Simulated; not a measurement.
A first try at vertical energies of changing the electron count of C2H5ClSiTe, SMILES ClC[SiH]1C[Te]1, using the DFT code, driven from Python.

Input file `c2h5clsite.xyz`:
```text
10

Cl   -2.18940   -0.32530    1.30670
C    -1.23540    0.83100    0.34210
Si   -0.13070   -0.14760   -0.78150
C     1.44000   -0.77460    0.12130
Te    2.23430    0.82310   -0.98910
H    -0.62730    1.47910    1.02670
H    -1.85610    1.48540   -0.27320
H    -0.57180   -1.03290   -1.81710
H     1.32780   -0.60180    1.26320
H     1.69170   -1.78760   -0.19620
```

Notebook, run cell by cell (the value of a cell's last expression is shown):

**Cell 1**
```python
import dft as az
```

**Cell 2**
```python
def energy_of(molecule, charge=0, unpaired=0):
    calc = molecule.calculation().functional("pbe0", dispersion="d4")
    if charge:
        calc = calc.charge(charge)
    if unpaired:
        calc = calc.spin("collinear", total=unpaired)
    report = calc.run().report
    if report["published_state_doubts"]:
        print("  doubts:", report["published_state_doubts"])
    return report["free_energy_ev"]
```

**Cell 3**
```python
mol = az.Crystal.molecule_from_extxyz("c2h5clsite.xyz")

# delta-SCF style differences, no relaxation
parent = energy_of(mol, 0, 0)
cation = energy_of(mol, 1, 1)
print(f"E(N)   = {parent:.5f} eV")
print(f"E(N-1) = {cation:.5f} eV  (1 unpaired)")
print(f"vertical ionisation energy {cation - parent:.3f} eV")
anion = energy_of(mol, -1, 1)
print(f"E(N+1) = {anion:.5f} eV  (1 unpaired)")
print(f"vertical electron affinity {parent - anion:.3f} eV" + ("" if anion < parent else " (unbound in this basis)"))
print(f"fundamental gap IP - EA = {cation + anion - 2 * parent:.3f} eV")
```
Output:
```text
Traceback (most recent call last):
  File "<cell 3>", line 4, in <module>
    parent = energy_of(mol, 0, 0)
  File "<cell 2>", line 7, in energy_of
    report = calc.run().report
             ~~~~~~~~^^
  ...
dft.RefusalError: crystal.periodic: [false, false, false] — plane waves serve no molecule in free space; run it in a periodic box (the manual's SCF settings, § Molecules in a box). Leave crystal.periodic out and type crystal.lattice, kpoints, scf.occupations.method, an open shell's moments and, for an ion, output.charged_corrections. Or set basis.gaussian
```

Find the fault and give the corrected session.

The fault: no basis is stated. The correction:

```diff
--- before
+++ after
@@
 def energy_of(molecule, charge=0, unpaired=0):
-    calc = molecule.calculation().functional("pbe0", dispersion="d4")
+    calc = molecule.calculation().basis(gaussian="def2-SVPD").functional("pbe0", dispersion="d4")
     if charge:
```

Notebook, run cell by cell (the value of a cell's last expression is shown):

(earlier cells as before)

**Cell 2**
```python
def energy_of(molecule, charge=0, unpaired=0):
    calc = molecule.calculation().basis(gaussian="def2-SVPD").functional("pbe0", dispersion="d4")
    if charge:
        calc = calc.charge(charge)
    if unpaired:
        calc = calc.spin("collinear", total=unpaired)
    report = calc.run().report
    if report["published_state_doubts"]:
        print("  doubts:", report["published_state_doubts"])
    return report["free_energy_ev"]
```

**Cell 3**
```python
mol = az.Crystal.molecule_from_extxyz("c2h5clsite.xyz")

# delta-SCF style differences, no relaxation
parent = energy_of(mol, 0, 0)
cation = energy_of(mol, 1, 1)
print(f"E(N)   = {parent:.5f} eV")
print(f"E(N-1) = {cation:.5f} eV  (1 unpaired)")
print(f"vertical ionisation energy {cation - parent:.3f} eV")
anion = energy_of(mol, -1, 1)
print(f"E(N+1) = {anion:.5f} eV  (1 unpaired)")
print(f"vertical electron affinity {parent - anion:.3f} eV" + ("" if anion < parent else " (unbound in this basis)"))
print(f"fundamental gap IP - EA = {cation + anion - 2 * parent:.3f} eV")
```
Output:
```text
E(N)   = -29831.48143 eV
E(N-1) = -29823.53058 eV  (1 unpaired)
vertical ionisation energy 7.951 eV
E(N+1) = -29831.54046 eV  (1 unpaired)
vertical electron affinity 0.059 eV
fundamental gap IP - EA = 7.892 eV
```

Reading the output:
- Total energies depend on the basis set; only differences at equal settings carry meaning.
- The geometry is a force-field or estimated start, not a minimum of this method, and the basis set is short of its limit. All parts are taken at fixed geometry, without zero-point energy. At an unrelaxed start these energies can be a whole eV from those at the minimum, and a small affinity can change sign.
- def2 sets replace the cores of elements past krypton by effective core potentials.
- Run time: 37 s on 1 thread of INTEL(R) XEON(R) PLATINUM 8581C CPU @ 2.30GHz (Emerald Rapids), with other jobs on the host, peak memory 0.72 GiB.
